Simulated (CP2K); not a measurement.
# PM3 run of InHClF (SMILES [F][InH][Cl])

Aim: the energy change on altering one bond length of InHClF at PM3, from 2 runs. Input form: an ASE script.

The results are computed with CP2K 2026.2.

5 further runs of the same task are left out: 3 that didn't finish, 2 set aside as unsound or not needed.

### Step 1. Starting point

InHClF: 4 atoms, total charge 0, spin state singlet. SMILES: `[F][InH][Cl]`. The shape is that of a PBE0-D4/def2-TZVP optimisation.

Bond lengths: F1–In2 1.939 Å, In2–Cl3 2.305 Å, In2–H4 1.688 Å. Angles: F1–In2–Cl3 109.3°, F1–In2–H4 121.8°, Cl3–In2–H4 128.9°.

### Step 2. Energy and forces at PM3

The input, calc.py:

```python
import numpy as np
from ase import Atoms
from ase.calculators.cp2k import CP2K

atoms = Atoms(['F', 'In', 'Cl', 'H'],
              positions=[(-1.569200, -0.190500, 0.987800),
                         (-0.021100, 0.130300, -0.135600),
                         (1.671100, -1.313100, 0.468200),
                         (-0.025300, 1.312800, -1.340700)])
atoms.set_cell([11.2, 10.6, 10.3])
atoms.center()
template = """
&FORCE_EVAL
  METHOD QS
  &DFT
    # Quickstep
    &QS
      METHOD PM3
      EPS_DEFAULT 1.0E-10
      &SE
        &COULOMB
          CUTOFF [angstrom] 50
          RC_RANGE [angstrom] 0
        &END COULOMB
        &EXCHANGE
          CUTOFF [angstrom] 50
          RC_RANGE [angstrom] 0
        &END EXCHANGE
      &END SE
    &END QS
    # no periodic images
    &POISSON
      PERIODIC NONE
      POISSON_SOLVER ANALYTIC
    &END POISSON
    # self-consistent field
    &SCF
      SCF_GUESS ATOMIC
      EPS_SCF 1.0E-07
      MAX_SCF 100
      ADDED_MOS 4
      &DIAGONALIZATION
        ALGORITHM STANDARD
      &END DIAGONALIZATION
      &MIXING
        METHOD DIRECT_P_MIXING
        ALPHA 0.4
      &END MIXING
    &END SCF
    &PRINT
      &MOMENTS
        PERIODIC F
        REFERENCE COM
        MAX_MOMENT 1
      &END MOMENTS
      &MO ON
        ENERGIES T
        OCCUPATION_NUMBERS T
        NDIGITS 6
        &EACH
          QS_SCF 0
        &END EACH
        ADD_LAST NUMERIC
      &END MO
      &HIRSHFELD OFF
      &END HIRSHFELD
    &END PRINT
  &END DFT
  # structure
  &SUBSYS
  &END SUBSYS
&END FORCE_EVAL
"""
calc = CP2K(command="cp2k.psmp -s", label="mol", inp=template, basis_set=None, basis_set_file=None, potential_file=None, pseudo_potential=None, xc=None, cutoff=None, max_scf=None, charge=None, uks=False,
            force_eval_method=None, print_level="LOW", poisson_solver=None, stress_tensor=False)
atoms.calc = calc
e = atoms.get_potential_energy()
f = atoms.get_forces()
print(f"energy = {e:.6f} eV")
print("forces (eV/angstrom):")
for s, v in zip(atoms.get_chemical_symbols(), f):
    print(f"{s:2s} {v[0]:10.5f} {v[1]:10.5f} {v[2]:10.5f}")
```

Launch:

```console
$ OMP_NUM_THREADS=1 python calc.py
```

What it wrote:

```text
energy = -827.132898 eV
forces (eV/angstrom):
F    -0.09071   -0.02039    0.06742
In    0.34177   -0.02869   -0.14630
Cl   -0.21538    0.15706   -0.04967
H    -0.03567   -0.10799    0.12855
```

mol.out:

```text
CP2K| version string:                                       CP2K version 2026.2
 CP2K| Input file name                                                   mol.inp

 GLOBAL| Basis set file name                                           BASIS_SET
 GLOBAL| Potential file name                                           POTENTIAL
 GLOBAL| Coordinate file name                                      __STD_INPUT__
 GLOBAL| Method name                                                        CP2K
 GLOBAL| Project name                                                        mol
 GLOBAL| Run type                                                   ENERGY_FORCE
 GLOBAL| FFT library                                                       FFTW3
 GLOBAL| Diagonalization library                                       ScaLAPACK
 GLOBAL| Global print level                                                  LOW
 GLOBAL| Total number of message passing processes                             1
 GLOBAL| Number of threads for this process                                    1
 GLOBAL| CPU model name                                                  UNKNOWN

 GENERATE|  Preliminary Number of Bonds generated:                             0
 GENERATE|  Achieved consistency in connectivity generation.

 *** WARNING in qs_kind_types.F:2264 :: Information provided in the input ***
 *** file regarding BASIS for KIND <F> will be ignored!                   ***

 *** WARNING in qs_kind_types.F:2264 :: Information provided in the input ***
 *** file regarding BASIS for KIND <In> will be ignored!                  ***

 *** WARNING in qs_kind_types.F:2264 :: Information provided in the input ***
 *** file regarding BASIS for KIND <Cl> will be ignored!                  ***

 *** WARNING in qs_kind_types.F:2264 :: Information provided in the input ***
 *** file regarding BASIS for KIND <H> will be ignored!                   ***

[... 53 lines left out ...]
  Step     Update method      Time    Convergence         Total energy    Change
[... 26 lines left out ...]
  *** SCF run converged in    24 steps ***
[... 6 lines left out ...]
  Total energy [eV]:                                         -827.13289823703894
[... 2 lines left out ...]
  Heat of formation [kcal/mol]:                               -58.15100087724183
[... 13 lines left out ...]
 SE_DIPOLE| Dipole type                                             non-periodic
 SE_DIPOLE| Moment [a.u.]          -0.58323053      -0.22081776       0.52530978
 SE_DIPOLE| Moment [Debye]         -1.48242400      -0.56126271       1.33520416
 SE_DIPOLE| Derivative [a.u.]       0.00000000       0.00000000       0.00000000

 ENERGY| Total FORCE_EVAL ( QS ) energy [hartree]            -30.396576028519465

 -------------------------------------------------------------------------------
 -                                                                             -
 -                                T I M I N G                                  -
 -                                                                             -
 -------------------------------------------------------------------------------
 SUBROUTINE                       CALLS  ASD         SELF TIME        TOTAL TIME
                                MAXIMUM       AVERAGE  MAXIMUM  AVERAGE  MAXIMUM
 CP2K                                 1  1.0    0.068    0.068    0.125    0.125
 qs_forces                            1  2.0    0.000    0.000    0.042    0.042
 qs_energies                          1  3.0    0.000    0.000    0.040    0.040
 scf_env_do_scf                       1  4.0    0.000    0.000    0.038    0.038
 scf_env_do_scf_inner_loop           24  5.0    0.001    0.001    0.038    0.038
 qs_scf_new_mos                      24  6.0    0.000    0.000    0.027    0.027
 calculate_dm_sparse                 24  7.0    0.000    0.000    0.018    0.018
 cp_dbcsr_plus_fm_fm_t               24  8.0    0.000    0.000    0.018    0.018
 dbcsr_multiply_generic              24  9.0    0.001    0.001    0.014    0.014
 read_input                           1  2.0    0.005    0.005    0.008    0.008
 qs_ks_update_qs_env                 24  6.0    0.000    0.000    0.008    0.008
 rebuild_ks_matrix                   25  6.9    0.000    0.000    0.008    0.008
 build_se_fock_matrix                25  7.9    0.000    0.000    0.007    0.007
 make_m2s                            48 10.0    0.000    0.000    0.007    0.007
 build_fock_matrix_coulomb           25  8.9    0.001    0.001    0.006    0.006
 -------------------------------------------------------------------------------

 -------------------------------------------------------------------------------
```

Wall time 1.3 s (1 thread of Arm Neoverse N1, shared host); peak memory 0.13 GiB.

### Step 3. The distorted shape

The input, run.py:

```python
import numpy as np
from ase import Atoms
from ase.calculators.cp2k import CP2K

atoms = Atoms(['F', 'In', 'Cl', 'H'],
              positions=[(-1.723994, -0.222577, 1.100129),
                         (-0.021100, 0.130300, -0.135600),
                         (1.671100, -1.313100, 0.468200),
                         (-0.025300, 1.312800, -1.340700)])
atoms.set_cell([11.4, 10.6, 10.4])
atoms.center()
template = """
&FORCE_EVAL
  METHOD Quickstep
  &DFT
    &QS
      METHOD PM3
      EPS_DEFAULT 1.0E-10
      &SE
        &COULOMB
          CUTOFF [angstrom] 50
          RC_RANGE [angstrom] 0
        &END COULOMB
        &EXCHANGE
          CUTOFF [angstrom] 50
          RC_RANGE [angstrom] 0
        &END EXCHANGE
      &END SE
    &END QS
    &POISSON
      PERIODIC NONE
      POISSON_SOLVER ANALYTIC
    &END POISSON
    &SCF
      SCF_GUESS ATOMIC
      EPS_SCF 1.0E-07
      MAX_SCF 100
      ADDED_MOS 4
      &DIAGONALIZATION
        ALGORITHM STANDARD
      &END DIAGONALIZATION
      &MIXING
        METHOD DIRECT_P_MIXING
        ALPHA 0.4
      &END MIXING
    &END SCF
    &PRINT
      &MOMENTS
        PERIODIC F
        REFERENCE COM
        MAX_MOMENT 1
      &END MOMENTS
      &MO ON
        ENERGIES T
        OCCUPATION_NUMBERS T
        NDIGITS 6
        &EACH
          QS_SCF 0
        &END EACH
        ADD_LAST NUMERIC
      &END MO
      &HIRSHFELD OFF
      &END HIRSHFELD
    &END PRINT
  &END DFT
  &SUBSYS
  &END SUBSYS
&END FORCE_EVAL
"""
calc = CP2K(command="cp2k.psmp -s", label="molecule", inp=template, basis_set=None, basis_set_file=None, potential_file=None, pseudo_potential=None, xc=None, cutoff=None, max_scf=None, charge=None, uks=False,
            force_eval_method=None, print_level="LOW", poisson_solver=None, stress_tensor=False)
atoms.calc = calc
print("E / eV:", round(atoms.get_potential_energy(), 6))
forces = atoms.get_forces()
print(np.array2string(forces, precision=5, suppress_small=True))
print("largest force / (eV/A): %.4f" % np.linalg.norm(forces, axis=1).max())
```

Launch:

```console
$ OMP_NUM_THREADS=1 python run.py
```

What it wrote:

```text
E / eV: -826.747541
[[ 2.73345  0.57706 -1.99445]
 [-2.37873 -0.63986  1.87628]
 [-0.2574   0.16201 -0.03311]
 [-0.09732 -0.09922  0.15128]]
largest force / (eV/A): 3.4326
```

molecule.out:

```text
CP2K| version string:                                       CP2K version 2026.2
 CP2K| Input file name                                              molecule.inp

 GLOBAL| Basis set file name                                           BASIS_SET
 GLOBAL| Potential file name                                           POTENTIAL
 GLOBAL| Coordinate file name                                      __STD_INPUT__
 GLOBAL| Method name                                                        CP2K
 GLOBAL| Project name                                                   molecule
 GLOBAL| Run type                                                   ENERGY_FORCE
 GLOBAL| FFT library                                                       FFTW3
 GLOBAL| Diagonalization library                                       ScaLAPACK
 GLOBAL| Global print level                                                  LOW
 GLOBAL| Total number of message passing processes                             1
 GLOBAL| Number of threads for this process                                    1
 GLOBAL| CPU model name                                                  UNKNOWN

 GENERATE|  Preliminary Number of Bonds generated:                             0
 GENERATE|  Achieved consistency in connectivity generation.

 *** WARNING in qs_kind_types.F:2264 :: Information provided in the input ***
 *** file regarding BASIS for KIND <F> will be ignored!                   ***

 *** WARNING in qs_kind_types.F:2264 :: Information provided in the input ***
 *** file regarding BASIS for KIND <In> will be ignored!                  ***

 *** WARNING in qs_kind_types.F:2264 :: Information provided in the input ***
 *** file regarding BASIS for KIND <Cl> will be ignored!                  ***

 *** WARNING in qs_kind_types.F:2264 :: Information provided in the input ***
 *** file regarding BASIS for KIND <H> will be ignored!                   ***

[... 53 lines left out ...]
  Step     Update method      Time    Convergence         Total energy    Change
[... 26 lines left out ...]
  *** SCF run converged in    24 steps ***
[... 6 lines left out ...]
  Total energy [eV]:                                         -826.74754108366221
[... 2 lines left out ...]
  Heat of formation [kcal/mol]:                               -49.26445310535299
[... 13 lines left out ...]
 SE_DIPOLE| Dipole type                                             non-periodic
 SE_DIPOLE| Moment [a.u.]          -0.84984572      -0.22957008       0.67130725
 SE_DIPOLE| Moment [Debye]         -2.16009217      -0.58350889       1.70629266
 SE_DIPOLE| Derivative [a.u.]       0.00000000       0.00000000       0.00000000

 ENERGY| Total FORCE_EVAL ( QS ) energy [hartree]            -30.382414413093777

 -------------------------------------------------------------------------------
 -                                                                             -
 -                                T I M I N G                                  -
 -                                                                             -
 -------------------------------------------------------------------------------
 SUBROUTINE                       CALLS  ASD         SELF TIME        TOTAL TIME
                                MAXIMUM       AVERAGE  MAXIMUM  AVERAGE  MAXIMUM
 CP2K                                 1  1.0    0.075    0.075    0.136    0.136
 qs_forces                            1  2.0    0.000    0.000    0.046    0.046
 qs_energies                          1  3.0    0.000    0.000    0.044    0.044
 scf_env_do_scf                       1  4.0    0.000    0.000    0.042    0.042
 scf_env_do_scf_inner_loop           24  5.0    0.002    0.002    0.042    0.042
 qs_scf_new_mos                      24  6.0    0.000    0.000    0.030    0.030
 calculate_dm_sparse                 24  7.0    0.000    0.000    0.020    0.020
 cp_dbcsr_plus_fm_fm_t               24  8.0    0.000    0.000    0.020    0.020
 dbcsr_multiply_generic              24  9.0    0.001    0.001    0.015    0.015
 read_input                           1  2.0    0.006    0.006    0.009    0.009
 make_m2s                            48 10.0    0.001    0.001    0.008    0.008
 qs_ks_update_qs_env                 24  6.0    0.000    0.000    0.008    0.008
 rebuild_ks_matrix                   25  6.9    0.000    0.000    0.008    0.008
 build_se_fock_matrix                25  7.9    0.000    0.000    0.008    0.008
 build_fock_matrix_coulomb           25  8.9    0.001    0.001    0.006    0.006
 -------------------------------------------------------------------------------

 -------------------------------------------------------------------------------
```

It took 1.3 s on 1 thread of Arm Neoverse N1, shared host; peak memory 0.13 GiB.

### Step 4. Summary of results

Level: PM3.

| quantity | value |
| --- | --- |
| first shape: total energy | -30.39658 Eh |
| first shape: dipole moment | 2.07 D |
| first shape: HOMO energy | -11.17 eV |
| first shape: LUMO energy | -3.07 eV |
| first shape: HOMO–LUMO gap | 8.11 eV |
| first shape: heat of formation | -58.2 kcal/mol |
| distorted shape: total energy | -30.38241 Eh |
| distorted shape: dipole moment | 2.81 D |
| distorted shape: HOMO energy | -11.28 eV |
| distorted shape: LUMO energy | -3.16 eV |
| distorted shape: HOMO–LUMO gap | 8.11 eV |
| distorted shape: heat of formation | -49.3 kcal/mol |
| energy change with the F1–In2 bond stretched from 1.939 to 2.133 Å | 0.385 eV |

What this shows: With the F1–In2 bond stretched from 1.939 to 2.133 Å the energy rises by 0.39 eV (37.2 kJ/mol). The first shape isn't relaxed at this level, so the change isn't measured from a minimum.
